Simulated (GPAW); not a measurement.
The system is LiTiB4.

```
Li Ti B
1.0
     3.02096    0.00000    0.00000
    -1.51048    2.61623    0.00000
     0.00000    0.00000    6.76085
Li Ti B
1 1 4
Direct
  0.00000 0.00000 0.50000
  0.00000 0.00000 0.00000
  0.33333 0.66667 0.76734
  0.66667 0.33333 0.76734
  0.33333 0.66667 0.23266
  0.66667 0.33333 0.23266
```

The cell was built by a generator and needn't be a form met in nature.

- Program: GPAW 26.7.0
- Task: relaxation of cell and atoms
- Functional: LDA
- Potentials or basis: the program's PAW data sets (release 1.2.1) made for this functional
- Cutoff: 800 eV
- Basis: pw
- k mesh: 7 × 7 × 3
- Occupations: fermi-dirac, width 0.05 eV
- Spin: no spin polarisation

At the start: pressure -7.8 GPa; volume 8.91 Å³/atom.

Q: Where does the relaxation end?

A: Over 12 steps the energy falls by 9.2 meV/atom and the volume is 8.48 Å³/atom (-4.7 %); space group P6/mmm (No. 191, to 0.05 Å).

Step by step:
| step | energy change (eV) | largest force (eV/Å) | pressure (GPa) | volume (Å³) |
| --- | --- | --- | --- | --- |
| 1 | 0.0000 | 0.2143 | -7.81 | 53.43 |
| 2 | -0.0097 | 0.1790 | -7.12 | 53.27 |
| 3 | -0.0449 | 0.1224 | -0.98 | 51.91 |
| 4 | -0.0458 | 0.1034 | -1.16 | 51.92 |
| 5 | -0.0503 | 0.0076 | -1.35 | 51.74 |
| 6 | -0.0519 | 0.0280 | -0.73 | 51.44 |
| 7 | -0.0522 | 0.0258 | 0.00 | 51.20 |
| 8 | -0.0525 | 0.0138 | 0.36 | 51.09 |
| 9 | -0.0529 | 0.0049 | 0.72 | 50.97 |
| 10 | -0.0538 | 0.0210 | 0.87 | 50.87 |
| 11 | -0.0545 | 0.0210 | 0.59 | 50.85 |
| 12 | -0.0549 | 0.0084 | 0.18 | 50.90 |

Final structure:
```xyz
6
Lattice="2.9879 0.0000 0.0000 -1.4940 2.5876 0.0000 0.0000 0.0000 6.5835" Properties=species:S:1:pos:R:3 pbc="T T T"
Li    0.0000    0.0000    3.2918
Ti    0.0000    0.0000    0.0000
B     0.0000    1.7251    5.0469
B     1.4940    0.8625    5.0469
B     0.0000    1.7251    1.5366
B     1.4940    0.8625    1.5366
```

Caveat: the real-space grid changes only in steps as the cell moves.

Timing: the LDA cell relaxation behind this (6 atoms in its input) needed 3.3 min of wall time on one thread of Arm Neoverse V2. The host was shared with other jobs, which can slow a run.
